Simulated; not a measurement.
# CrN2: the cost of one run

Program: an electronic-structure code. Level of theory: DFT PBEsol, scalar-relativistic, plane waves, PAW. These are calculated values, not measurements.

2 further runs of the same task are left out: 1 that didn't finish, 1 set aside as unsound or not needed.

## (1) The system as given

Symmetry: Cmc2_1, No. 36, orthorhombic system. Conventional cell: a = 3.124 Å, b = 11.139 Å, c = 4.953 Å, α = 90.00°, β = 90.00°, γ = 90.00°. Mo (site symmetry m) is surrounded by 7 P at 2.47 to 2.48 Å. P (site symmetry m) is surrounded by 1 P at 2.16 Å and 4 Mo at 2.47 Å. Around P (site symmetry m) lie 1 P at 2.16 Å and 3 Mo at 2.47 to 2.48 Å.

Coordinates:

```
Mo P
1.0
     1.56197   -5.56966    0.00000
     1.56197    5.56966    0.00000
     0.00000    0.00000    4.95324
Mo P
2 4
Cartesian
  1.5620 -4.5313 2.4651
  1.5620 4.5313 4.9418
  1.5620 -0.7786 1.8818
  1.5620 0.7786 4.3584
  1.5620 2.2635 0.9778
  1.5620 -2.2635 3.4544
```

It goes back to an entry of the Materials Project, which need not be the stable form.

This cell was relaxed beforehand with the same method: volume 14.36 Å³/atom, gap on the mesh none (metal).

## (2) Mo → Cr, P → N: the starting cell

CrN2 starts from the relaxed positions of MoP2, with all lengths scaled by 0.840, a guess from tabulated radii. Atoms that may carry a moment start with parallel spins.

## (3) A first look at the start (CrN2)

Contents of input.yaml:

```yaml
crystal:
  lattice:
    - [1.3113216035, -4.6759023164, 0.0]
    - [1.3113216035, 4.6759023164, 0.0]
    - [0.0, 0.0, 4.1584027224]
  atoms:
    - { symbol: Cr, position: [0.9067820098, 0.0932179902, 0.4976817459], spin: 3.0 }
    - { symbol: Cr, position: [0.0932179902, 0.9067820098, 0.9976817459], spin: 3.0 }
    - { symbol: "N", position: [0.5698956684, 0.4301043316, 0.3799157268] }
    - { symbol: "N", position: [0.4301043316, 0.5698956684, 0.8799157268] }
    - { symbol: "N", position: [0.2967965021, 0.7032034979, 0.1974035373] }
    - { symbol: "N", position: [0.7032034979, 0.2967965021, 0.6974035373] }
basis:
  ecutwfc: 420
kpoints:
  mp_grid: { grid: [8, 8, 4] }
hamiltonian:
  xc: pbesol
scf:
  occupations: { method: gaussian, width: 0.1 }
  lower_state_search: "off"
output:
  forces: true
  stress: true
  eigenvalues: true
  populations: true
magnetization:
  spin_polarized: true
```

Started as:

```
$ dft run input.yaml --threads 1 --pin off --max-ram 2560MiB --backend cpu --events-out ev --progress --plain --runs-dir out
```

**Question.** How long does this run take on 1 thread of Intel Xeon 6975P-C (Granite Rapids), shared host, and how much memory does it need?

About 22 s, with a peak of 0.49 GiB.
